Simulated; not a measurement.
# TaAl3O: what a guessed cell relaxes into, part 2 of 2

Aim: relax a trial structure of TaAl3O and see where it ends.

DFT PBE, scalar-relativistic, plane waves, PAW.

### 5 Spin check on a coarse mesh

File input.yaml:

```yaml
crystal:
  lattice:
    - [5.6011687523, 0.0, 0.0]
    - [-2.8005843761, 4.8507544304, 0.0]
    - [0.0, 0.0, 3.8593806898]
  atoms:
    - { symbol: Ta, position: [0.0, 0.0, 0.5], spin: 1.0 }
    - { symbol: Al, position: [0.5, 0.0, 0.5] }
    - { symbol: Al, position: [0.0, 0.5, 0.5] }
    - { symbol: Al, position: [0.5, 0.5, 0.5] }
    - { symbol: O, position: [0.0, 0.0, 0.0] }
basis:
  ecutwfc: 420
kpoints:
  mp_grid: { grid: [6, 6, 4] }
hamiltonian:
  xc: pbe
scf:
  occupations: { method: gaussian, width: 0.1 }
  lower_state_search: "off"
output:
  forces: true
  stress: true
  eigenvalues: true
  populations: true
magnetization:
  spin_polarized: true
```

Started as:

```
dft run input.yaml --threads 1 --pin off --max-ram 2560MiB --backend cpu --events-out ev --progress --plain --runs-dir out
```

Log, cut to the lines that bear on the results:

```text
[...]
SCF converged after 16 iterations
Magnetization: 0.0000 μB (14.0000 up, 14.0000 down)
Absolute magnetization: 0.0000 μB (∫|ρ↑−ρ↓|, with the PAW one-centre terms)
Spin contamination: 0.0000 ħ² per cell (⟨S²⟩ above its minimum at these occupations)
[...]
  k-point 0 ↑: bands = ["-61.9002", "-28.8085", "-28.2833", "-28.2833", "-13.1869", "-1.6428", "2.0741", "2.0741", "2.7605", "3.1102", "3.1102", "3.7403", "6.2726", "6.2726", "7.0270", "7.0270", "7.4378", "8.3748", "9.4082", "9.4082"]
[...]
--- Löwdin populations: 5 sites ---
  site symbol       q [e]    m [muB]
     0     Ta     12.1253     0.0000
     1     Al      3.0510     0.0000
     2     Al      3.0510     0.0000
     3     Al      3.0510     0.0000
     4      O      6.5777    -0.0000
  spilling = 0.005143 (of n_electrons = 28.000000)
```

Run time: 12 s. Hardware: 1 thread of Arm Neoverse V1, shared host; peak memory 0.39 GiB.

Site by site:

```csv
atom,Löwdin electrons
Ta1,12.13
Al2,3.05
Al3,3.05
Al4,3.05
O5,6.58
```

The same cell is solved with trial moments on Ta. The largest site moment that stays is 0.00 μB and the cell's total 0.00 μB. The workflow keeps spin only above 0.25 μB on a site, so the next run goes without spin.

### 6 Relaxation on the finer mesh

The end of the coarse run is made exact in the group found at a tolerance of 0.06 Å and reduced to its primitive cell.

File input.yaml:

```yaml
crystal:
  lattice:
    - [5.6011687523, 0.0, 0.0]
    - [-2.8005843761, 4.8507544304, 0.0]
    - [0.0, 0.0, 3.8593806898]
  atoms:
    - { symbol: Ta, position: [0.0, 0.0, 0.5] }
    - { symbol: Al, position: [0.5, 0.0, 0.5] }
    - { symbol: Al, position: [0.0, 0.5, 0.5] }
    - { symbol: Al, position: [0.5, 0.5, 0.5] }
    - { symbol: O, position: [0.0, 0.0, 0.0] }
basis:
  ecutwfc: 420
kpoints:
  mp_grid: { grid: [12, 12, 10] }
hamiltonian:
  xc: pbe
scf:
  occupations: { method: gaussian, width: 0.1 }
output:
  forces: true
  stress: true
  eigenvalues: true
relax:
  adjacent_minimum: "off"
  f_tol: 0.01
  max_steps: 80
  cell: { stress_tol: 0.05 }
```

Started as:

```
dft run input.yaml --threads 1 --pin off --max-ram 2560MiB --backend cpu --events-out ev --progress --plain --runs-dir out
```

Log:

```text
Warning: RAYON_NUM_THREADS=1 ignored (pool sized by the plan → 1); use --threads N
[... 10 set-up lines as earlier in the session ...]
Crystal: 5 atoms, lattice volume = 104.859 Å³
Basis set: ecut = 420 eV, 2065 PW (Γ), exchange–correlation on 80×80×54 points (8 copies of the dense FFT grid, shifted against one another)
Bands: 19, of which v1, the nominal top of the filled ones, is band 14 counted from 1 (13 counted from 0)
[... 1 set-up line as earlier in the session ...]
Space group: P6/mmm (ITA 191), of the structure as read, at distance tolerance 4.7e-5 Å
k-points: 114 of 1440
[... 10 set-up lines as earlier in the session ...]
SCF iter   1: F=—  HF=-12111.708517 eV  |F-HF|=—  |Δ(HF+E_count)|=         —  Δρ=1.03e-2  dr2=3.42e-1  ethr=1.77e-3  ⟨swp⟩=5.8  Hψ=11761  notcnv=0
preconditioner: auto → Kerker (q_TF=auto, 2.189 Å⁻¹)  [metal: Δε(μ)=0.078 eV  Ē_g=5.699 eV  σ=0.100 eV  W_gap=0.38  n_scr=20 (ndim 8)  ℏωp=15.4 eV  f_vac=0.000  D(μ)=1.38/eV (n_scr^D=6)]
SCF iter   2: F=—  HF=-12111.654228 eV  |F-HF|=—  |Δ(HF+E_count)|=   5.43e-2  Δρ=5.81e-3  dr2=1.28e-1  ethr=1.22e-3  ⟨swp⟩=1.2  Hψ=3108  notcnv=0
SCF iter   3: F=—  HF=-12111.618712 eV  |F-HF|=—  |Δ(HF+E_count)|=   3.55e-2  Δρ=1.61e-3  dr2=7.30e-3  ethr=4.59e-4  ⟨swp⟩=2.0  Hψ=3147  notcnv=0  defer=6
SCF iter   4: F=—  HF=-12111.616917 eV  |F-HF|=—  |Δ(HF+E_count)|=   1.79e-3  Δρ=6.28e-4  dr2=5.53e-4  ethr=2.61e-5  ⟨swp⟩=2.5  Hψ=4242  notcnv=0  defer=26
SCF iter   5: F=—  HF=-12111.616850 eV  |F-HF|=—  |Δ(HF+E_count)|=   6.72e-5  Δρ=1.36e-4  dr2=3.27e-5  ethr=1.97e-6  ⟨swp⟩=2.5  Hψ=3362  notcnv=0  defer=26
SCF iter   6: F=—  HF=-12111.617177 eV  |F-HF|=—  |Δ(HF+E_count)|=   3.27e-4  Δρ=3.79e-5  dr2=2.25e-6  ethr=1.17e-7  ⟨swp⟩=2.4  Hψ=3383  notcnv=0  defer=26
SCF iter   7: F=—  HF=-12111.617178 eV  |F-HF|=—  |Δ(HF+E_count)|=   1.17e-6  Δρ=8.27e-6  dr2=1.03e-7  ethr=8.02e-9  ⟨swp⟩=2.1  Hψ=3281  notcnv=0  defer=26
SCF iter   8: F=-12111.617178 eV  HF=-12111.617178 eV  |F-HF|=4.53e-10  |Δ(HF+E_count)|=   3.49e-8  Δρ=1.89e-6  dr2=6.00e-9  ethr=3.57e-10  ⟨swp⟩=5.9  Hψ=8659  notcnv=0
SCF 1 converged in 8 iterations: F = -12111.617178 eV  dr2 = 6.00e-9
relax step   1: F+E_penalty+E_count = -12111.61717833 eV  Δ(F+E_penalty+E_count) = +0.000e0 eV  max|allowed force component| = 1.010e-29 eV/Å  Δτ_max = 0.0000 Å  P = -0.099 GPa  Ω = 104.859 Å³  (8 SCF iters, dr2 threshold 1.00e-7 eV, accepted)
Crystal: 5 atoms, lattice volume = 104.996 Å³
[... 2 set-up lines as earlier in the session ...]
iter 1 solved again at ethr=2.76e-6 eV; its pass at ethr=3.10e-3 eV (dr2=7.71e-4 eV) is discarded
SCF iter   1: F=—  HF=-12111.617560 eV  |F-HF|=—  |Δ(HF+E_count)|=         —  Δρ=7.17e-4  dr2=7.75e-4  ethr=2.76e-6  ⟨swp⟩=2.1  Hψ=12315  notcnv=0
preconditioner: auto → Kerker (q_TF=auto, 2.189 Å⁻¹)  [metal: Δε(μ)=0.008 eV  Ē_g=5.760 eV  σ=0.100 eV  W_gap=0.04  n_scr=20 (ndim 8)  ℏωp=15.4 eV  f_vac=0.000  D(μ)=1.82/eV (n_scr^D=8)]
SCF iter   2: F=—  HF=-12111.617442 eV  |F-HF|=—  |Δ(HF+E_count)|=   1.18e-4  Δρ=2.71e-4  dr2=1.64e-4  ethr=2.76e-6  ⟨swp⟩=1.6  Hψ=2335  notcnv=0
SCF iter   3: F=—  HF=-12111.617716 eV  |F-HF|=—  |Δ(HF+E_count)|=   2.74e-4  Δρ=9.02e-5  dr2=1.82e-5  ethr=5.85e-7  ⟨swp⟩=1.4  Hψ=2366  notcnv=0
SCF iter   4: F=—  HF=-12111.617711 eV  |F-HF|=—  |Δ(HF+E_count)|=   4.90e-6  Δρ=2.92e-5  dr2=1.56e-6  ethr=6.51e-8  ⟨swp⟩=2.5  Hψ=3163  notcnv=0
iter 5 did not close the SCF: its close was put off for the readings that it lacked (scf_convergence_deferred on its scf_iter line)
SCF iter   5: F=-12111.617711 eV  HF=-12111.617711 eV  |F-HF|=6.93e-9  |Δ(HF+E_count)|=   1.84e-7  Δρ=8.14e-6  dr2=8.99e-8  ethr=5.55e-9  ⟨swp⟩=2.1  Hψ=3110  notcnv=0
SCF iter   6: F=-12111.617711 eV  HF=-12111.617711 eV  |F-HF|=5.96e-9  |Δ(HF+E_count)|=   1.61e-8  Δρ=2.85e-6  dr2=9.63e-9  ethr=3.21e-10  ⟨swp⟩=2.0  Hψ=7282  notcnv=0
SCF 2 converged in 6 iterations: F = -12111.617711 eV  dr2 = 9.63e-9
relax step   2: F+E_penalty+E_count = -12111.61771089 eV  Δ(F+E_penalty+E_count) = -5.326e-4 eV  max|allowed force component| = 4.339e-31 eV/Å  Δτ_max = 0.0000 Å  P = -0.139 GPa  Ω = 104.996 Å³  energy of the carried Pulay correction = -1.532e-4 eV  (6 SCF iters, dr2 threshold 5.00e-7 eV, accepted)
Crystal: 5 atoms, lattice volume = 104.803 Å³
iter 1 solved again at ethr=2.29e-7 eV; its pass at ethr=3.10e-3 eV (dr2=6.42e-5 eV) is discarded
SCF iter   1: F=—  HF=-12111.617657 eV  |F-HF|=—  |Δ(HF+E_count)|=         —  Δρ=1.68e-4  dr2=6.42e-5  ethr=2.29e-7  ⟨swp⟩=2.4  Hψ=12301  notcnv=0
preconditioner: auto → Kerker (q_TF=auto, 2.190 Å⁻¹)  [metal: Δε(μ)=0.014 eV  Ē_g=5.764 eV  σ=0.100 eV  W_gap=0.08  n_scr=20 (ndim 8)  ℏωp=15.4 eV  f_vac=0.000  D(μ)=1.87/eV (n_scr^D=8)]
SCF iter   2: F=—  HF=-12111.617963 eV  |F-HF|=—  |Δ(HF+E_count)|=   3.06e-4  Δρ=9.01e-5  dr2=1.96e-5  ethr=2.29e-7  ⟨swp⟩=1.6  Hψ=2254  notcnv=0
SCF iter   3: F=—  HF=-12111.617955 eV  |F-HF|=—  |Δ(HF+E_count)|=   7.41e-6  Δρ=2.56e-5  dr2=1.64e-6  ethr=7.01e-8  ⟨swp⟩=2.2  Hψ=3144  notcnv=0
SCF iter   4: F=—  HF=-12111.617955 eV  |F-HF|=—  |Δ(HF+E_count)|=   3.73e-7  Δρ=1.00e-5  dr2=1.50e-7  ethr=5.87e-9  ⟨swp⟩=2.5  Hψ=3140  notcnv=0
iter 5 did not close the SCF: its close was put off for the readings that it lacked (scf_convergence_deferred on its scf_iter line)
SCF iter   5: F=-12111.617955 eV  HF=-12111.617955 eV  |F-HF|=1.56e-9  |Δ(HF+E_count)|=   8.56e-9  Δρ=2.85e-6  dr2=7.89e-9  ethr=5.36e-10  ⟨swp⟩=2.1  Hψ=3154  notcnv=0
SCF iter   6: F=-12111.617955 eV  HF=-12111.617955 eV  |F-HF|=6.00e-11  |Δ(HF+E_count)|=   3.15e-9  Δρ=5.47e-7  dr2=5.56e-10  ethr=2.82e-11  ⟨swp⟩=2.1  Hψ=6929  notcnv=0
SCF 3 converged in 6 iterations: F = -12111.617955 eV  dr2 = 5.56e-10
relax step   3: F+E_penalty+E_count = -12111.61795475 eV  Δ(F+E_penalty+E_count) = -2.439e-4 eV  max|allowed force component| = 1.104e-30 eV/Å  Δτ_max = 0.0000 Å  P = +0.038 GPa  Ω = 104.803 Å³  energy of the carried Pulay correction = +2.730e-5 eV  (6 SCF iters, dr2 threshold 5.20e-8 eV, accepted)
Crystal: 5 atoms, lattice volume = 104.842 Å³
iter 1 solved again at ethr=5.91e-9 eV; its pass at ethr=3.10e-3 eV (dr2=1.66e-6 eV) is discarded
SCF iter   1: F=—  HF=-12111.617609 eV  |F-HF|=—  |Δ(HF+E_count)|=         —  Δρ=3.52e-5  dr2=1.58e-6  ethr=5.91e-9  ⟨swp⟩=2.1  Hψ=12329  notcnv=0
preconditioner: auto → Kerker (q_TF=auto, 2.189 Å⁻¹)  [metal: Δε(μ)=0.011 eV  Ē_g=5.763 eV  σ=0.100 eV  W_gap=0.06  n_scr=20 (ndim 8)  ℏωp=15.4 eV  f_vac=0.000  D(μ)=1.86/eV (n_scr^D=8)]
SCF iter   2: F=—  HF=-12111.617924 eV  |F-HF|=—  |Δ(HF+E_count)|=   3.15e-4  Δρ=1.68e-5  dr2=6.18e-7  ethr=5.65e-9  ⟨swp⟩=2.1  Hψ=3524  notcnv=0
SCF iter   3: F=—  HF=-12111.617924 eV  |F-HF|=—  |Δ(HF+E_count)|=   1.77e-7  Δρ=7.42e-6  dr2=7.01e-8  ethr=2.21e-9  ⟨swp⟩=2.6  Hψ=3302  notcnv=0
SCF iter   4: F=—  HF=-12111.617924 eV  |F-HF|=—  |Δ(HF+E_count)|=   1.92e-8  Δρ=2.75e-6  dr2=9.58e-9  ethr=2.50e-10  ⟨swp⟩=2.7  Hψ=3370  notcnv=0
iter 5 did not close the SCF: its close was put off for the readings that it lacked (scf_convergence_deferred on its scf_iter line)
SCF iter   5: F=-12111.617924 eV  HF=-12111.617924 eV  |F-HF|=6.73e-11  |Δ(HF+E_count)|=  1.46e-11  Δρ=5.99e-7  dr2=5.78e-10  ethr=3.42e-11  ⟨swp⟩=2.4  Hψ=3118  notcnv=0
SCF iter   6: F=-12111.617924 eV  HF=-12111.617924 eV  |F-HF|=7.28e-12  |Δ(HF+E_count)|=  1.75e-10  Δρ=2.37e-7  dr2=4.66e-11  ethr=2.06e-12  ⟨swp⟩=2.0  Hψ=6662  notcnv=0
SCF 4 converged in 6 iterations: F = -12111.617924 eV  dr2 = 4.66e-11
relax step   4: F+E_penalty+E_count = -12111.61792353 eV  Δ(F+E_penalty+E_count) = +3.122e-5 eV  max|allowed force component| = 1.775e-30 eV/Å  Δτ_max = 0.0000 Å  P = -0.000 GPa  Ω = 104.842 Å³  energy of the carried Pulay correction = -8.695e-6 eV  (6 SCF iters, dr2 threshold 6.88e-9 eV, accepted)
Initial wavefunctions: pseudopotential atomic-orbital guess (no wavefunctions were taken with the density)
iter 1 solved again at ethr=1.19e-8 eV; its pass at ethr=3.10e-3 eV (dr2=3.33e-6 eV) is discarded
SCF iter   1: F=—  HF=-12111.617634 eV  |F-HF|=—  |Δ(HF+E_count)|=         —  Δρ=1.23e-5  dr2=4.59e-8  ethr=1.19e-8  ⟨swp⟩=3.5  Hψ=18497  notcnv=0
preconditioner: auto → Kerker (q_TF=auto, 2.189 Å⁻¹)  [metal: Δε(μ)=0.012 eV  Ē_g=5.763 eV  σ=0.100 eV  W_gap=0.07  n_scr=20 (ndim 8)  ℏωp=15.4 eV  f_vac=0.000  D(μ)=1.86/eV (n_scr^D=8)]
SCF iter   2: F=—  HF=-12111.617949 eV  |F-HF|=—  |Δ(HF+E_count)|=   3.15e-4  Δρ=8.24e-6  dr2=2.16e-8  ethr=1.64e-10  ⟨swp⟩=3.0  Hψ=4607  notcnv=0
SCF iter   3: F=—  HF=-12111.617949 eV  |F-HF|=—  |Δ(HF+E_count)|=   3.88e-9  Δρ=5.72e-6  dr2=8.62e-9  ethr=7.71e-11  ⟨swp⟩=1.0  Hψ=2166  notcnv=0
SCF iter   4: F=—  HF=-12111.617949 eV  |F-HF|=—  |Δ(HF+E_count)|=   6.28e-9  Δρ=6.24e-7  dr2=1.30e-10  ethr=3.08e-11  ⟨swp⟩=2.0  Hψ=2878  notcnv=0
iter 5 did not close the SCF: its close was put off for the readings that it lacked (scf_convergence_deferred on its scf_iter line)
SCF iter   5: F=-12111.617949 eV  HF=-12111.617949 eV  |F-HF|=0.00e0  |Δ(HF+E_count)|=  3.64e-11  Δρ=2.92e-7  dr2=2.94e-11  ethr=1.00e-12  ⟨swp⟩=1.2  Hψ=2223  notcnv=0
SCF iter   6: F=-12111.617949 eV  HF=-12111.617949 eV  |F-HF|=5.46e-12  |Δ(HF+E_count)|=  5.46e-12  Δρ=2.65e-8  dr2=8.65e-13  ethr=1.00e-12  ⟨swp⟩=3.1  Hψ=7153  notcnv=0
SCF 5 converged in 6 iterations: F = -12111.617949 eV  dr2 = 8.65e-13
relax step   5: F+E_penalty+E_count = -12111.61794941 eV  Δ(F+E_penalty+E_count) = -2.588e-5 eV  max|allowed force component| = 1.893e-30 eV/Å  Δτ_max = 0.0000 Å  P = +0.000 GPa  Ω = 104.842 Å³  stress off target by 5.25e-3 GPa  SCF on the basis re-selected at this cell (its energy is not comparable with the rows above)  (6 SCF iters)
basis re-selected at this cell: Δ(F+E_penalty+E_count) = -2.588e-5 eV, ΔP = +0.000 GPa vs the last step (what re-selecting the basis moved, of the pressure what is left beyond the Pulay correction that the steps carried, after the strain that the cell walked since its last selection, with what the two solves' SCF thresholds leave and, on support functions, any second-order correction that the steps lacked; it is no measure of the basis error at this ecutwfc). This SCF's stress stands 5.25e-3 GPa from its target on what of the cell is left free (relax.cell.stress_tol is 5.00e-2 GPa) and its largest allowed force component is 1.89e-30 eV/Å (relax.f_tol is 1.00e-2 eV/Å): within both
SCF converged after 6 iterations
Free energy (F): -12111.617949 eV
Harris-Foulkes:  -12111.617949 eV  (|F-HF|=5.46e-12)
Internal energy: -12111.608663 eV  (E = F + TS)
E sigma→0 (E₀):  -12111.613306 eV
Entropy (-TS):   -0.009286 eV (-1.857 meV/atom)
Fermi energy:    6.498535 eV
--- Per-component energies (eV) ---
  E_band       = -272.496064
  E_kinetic    = 600.381207
  E_local      = -2136.121307  (includes V_loc(G=0)·N_el)
  E_nonlocal   = 94.729753
  E_hartree    = 853.044584
  E_xc         = -406.043318
  E_vxc        = -377.735079  (∫ρ·V_xc dr)
  E_paw        = -9956.877386  (= ΣΔE_a)
  E_vpaw       = -159.842370  (= ΣTr[D̂ρ^β])
  E_aug_tail   = 0.002564  (compensation charges beyond the density's cutoff)
  E_ewald      = -1160.724759
  E_smearing   = -0.009286  (= −TS)
  E_closure    = 0.000000  (closes the sum)
  Σ components = -12111.617949   (vs F -12111.617949, Δ=0.00e0)
--- Forces (eV/Å), atoms counted from 1 ---
  atom   1  Ta     0.00000000    -0.00000000     0.00000000
  atom   2  Al     0.00000000     0.00000000     0.00000000
  atom   3  Al    -0.00000000    -0.00000000     0.00000000
  atom   4  Al    -0.00000000    -0.00000000     0.00000000
  atom   5  O      0.00000000    -0.00000000     0.00000000
  max |Σ_I F_I| component: 2.83e-30 eV/Å
--- Stress (GPa, compression-positive) ---
        0.002782      -0.000000       0.000000
       -0.000000       0.002782       0.000000
        0.000000       0.000000      -0.005255
  P = ⅓ Tr σ = 0.0001 GPa (0.001 kbar)
--- Band table (eV; the first three rows and the last of 114) ---
  k-point 0: bands = ["-61.8998", "-28.8222", "-28.2812", "-28.2812", "-13.2488", "-1.6295", "2.0333", "2.0333", "2.7464", "3.1117", "3.1117", "3.7538", "6.2656", "6.2656", "7.0293", "7.0293", "7.4333", "8.4188", "9.3943"]
  k-point 1: bands = ["-61.8997", "-28.8375", "-28.2806", "-28.2806", "-13.1203", "-1.5698", "1.9164", "1.9164", "2.2683", "3.1678", "3.1678", "3.8091", "6.1069", "6.1069", "7.1003", "7.4514", "7.4514", "8.0367", "9.3704"]
  k-point 2: bands = ["-61.8995", "-28.8773", "-28.2788", "-28.2788", "-12.7660", "-1.4059", "1.1410", "1.6365", "1.6365", "3.3243", "3.3243", "3.9637", "5.9818", "5.9818", "6.0566", "7.9526", "8.2552", "8.2552", "9.2688"]
  k-point 113: bands = ["-61.8990", "-28.9789", "-28.2752", "-28.2752", "-11.6627", "-1.5091", "0.8655", "0.8655", "1.1383", "1.1383", "2.0273", "5.3672", "5.3672", "5.9720", "5.9720", "7.6102", "9.1937", "9.3438", "9.3438"]
--- Relaxed structure (4 steps of the walk, 4 accepted, 1 SCFs on fresh bases) ---
  F+E_penalty+E_count = -12111.61794941 eV   max|allowed force component| = 1.893e-30 eV/Å   (the final SCF, on the basis selected at the relaxed cell)
  cell:  # Å, volume = 104.8418 Å³
    - [5.607613573564814, -2.8900750354583256e-11, -5.337780854446168e-34]
    - [-2.803806786757378, 4.856335809328018, -1.9537633926091535e-34]
    - [-2.6270701280779795e-34, -3.677898179309171e-34, 3.8498842856340265]
  atoms:
    - { symbol: Ta, position: [-1.7858832231526837e-36, -1.2624542136513135e-35, 0.5000000000000001] }
    - { symbol: Al, position: [0.5000000000000001, 4.038968213401665e-28, 0.5000000000000001] }
    - { symbol: Al, position: [4.235764081834801e-35, 0.5, 0.5000000000000001] }
    - { symbol: Al, position: [0.5000000000000001, 0.5000000000000001, 0.5000000000000001] }
    - { symbol: O, position: [4.716011838238156e-36, 5.583335588905844e-37, -1.7147407346714188e-36] }
```

Wall time 74 s (1 thread of Arm Neoverse V1, shared host); peak memory 0.49 GiB.

The steps of the relaxation:

| step | energy from step 1 (eV/cell) | largest force component (eV/Å) | pressure (GPa) | volume (Å³) |
| --- | --- | --- | --- | --- |
| 1 | 0.0000 | 0.0000 | -0.10 | 104.86 |
| 2 | -0.0005 | 0.0000 | -0.14 | 105.00 |
| 3 | -0.0008 | 0.0000 | 0.04 | 104.80 |
| 4 | -0.0007 | 0.0000 | 0.00 | 104.84 |
| 5 | -0.0008 | 0.0000 | 0.00 | 104.84 |

Step 1 is the start. Step 5 repeats the geometry before it on a plane-wave basis chosen anew for that cell, so its energy need not be comparable with the rows above.

|  | before | after | change |
| --- | --- | --- | --- |
| a (Å) | 5.601 | 5.608 | +0.1 % |
| b (Å) | 5.601 | 5.608 | +0.1 % |
| c (Å) | 3.859 | 3.850 | -0.2 % |
| volume (Å³/atom) | 20.97 | 20.97 | 0.0 % |
| shortest distance (Å) | 1.930 | 1.925 | -0.2 % |
| space group (0.01 Å) | P6/mmm | P6/mmm | same |

The run keeps the 24 symmetry operations of the start, so it could not have lowered the symmetry.

### 7 A run with other settings

Changes to input.yaml since step 6:

```diff
@@ -14,3 +14,3 @@
 kpoints:
-  mp_grid: { grid: [12, 12, 10] }
+  mp_grid: { grid: [1, 1, 1] }
 hamiltonian:
@@ -19,6 +19,7 @@
   occupations: { method: gaussian, width: 0.1 }
+  max_iter: 50
 output:
   forces: true
+  eigenvalues: true
   stress: true
-  eigenvalues: true
 relax:
```

Started as:

```
dft run input.yaml --threads 1 --pin off --max-ram 2560MiB --backend cpu --events-out ev --progress --plain --runs-dir out
```

Log, cut to the lines that bear on the results:

```text
Warning: RAYON_NUM_THREADS=1 ignored (pool sized by the plan → 1); use --threads N
[...]
[... 5 set-up lines as earlier in the session ...]
[...]
Crystal: 5 atoms, lattice volume = 104.859 Å³
[...]
    - [5.883595698194367, -3.032312406601647e-11, -4.861193278185316e-34]
    - [-2.9417978490709227, 5.095343340248324, 3.0909757561864483e-34]
    - [-3.87492843891502e-34, 5.254140256155959e-35, 3.9705985582780787]
  atoms:
    - { symbol: Ta, position: [9.695009357307317e-35, -1.59972904123884e-34, 0.5] }
    - { symbol: Al, position: [0.5, -5.1558255304105e-36, 0.5] }
    - { symbol: Al, position: [3.0352021901336467e-35, 0.5, 0.5] }
    - { symbol: Al, position: [0.5, 0.5, 0.5] }
    - { symbol: O, position: [1.3589826020252073e-34, 1.113358474421347e-34, -9.223852300765568e-35] }
```

Wall time 5.9 s (1 thread of Arm Neoverse V1, shared host); peak memory 0.3 GiB.

### 8 Can this result be trusted?

This run ends as converged. Convergence says nothing about whether the input makes sense.

In the input, kpoints.mp_grid.grid is [1, 1, 1]. One k-point can't sample the Brillouin zone of so small a cell.

To undo it: set kpoints.mp_grid.grid to [12, 12, 10].

```csv
run,ending,energy change,pressure (GPa),gap (eV),force (eV/Å),cycles,time
step 6,converged,0,0.0,0.00,0.00,-,74 s
altered,converged,+1.56 eV/atom,0.0,0.08,0.00,-,5.9 s
```

Changing the k-point mesh moves the energy by +1.56 eV/atom, and the mesh shows a spacing of 0.08 eV at the Fermi level, which on a coarse mesh need not be a gap and the final volume goes from 104.84 to 119.03 Å³. Sampling errors of the energy have no fixed sign. A gap read on a mesh depends on which points the mesh holds, and a coarse mesh shifts the density too. Cost: 5.9 s against 74 s.

### 9 Results

This closing draws on all 2 parts. Changes of volume or cell count from the first structure of part 1.

| quantity | value |
| --- | --- |
| symmetry at the end (tolerance 0.05 Å) | space group P6/mmm (No. 191) |
| conventional cell | a = 5.608 Å, b = 5.608 Å, c = 3.850 Å, α = 90.00°, β = 90.00°, γ = 120.00° |
| volume | 20.97 Å³/atom |
| energy over the elements (uncorrected; H, N, O, F and Cl as molecules) | -0.38 eV/atom |
| gap on the mesh | none (metal) |

In words: The space group P6/mmm (No. 191) is kept, and the volume per atom grows by 41.5 % from the first guess. It lies below the elements, which doesn't yet make it stable: competing phases were not computed in this session. No finished test with a distortion of lower symmetry is shown, so the end may be a saddle point. Spin-orbit coupling is left out for Ta. Other magnetic orders were not searched.
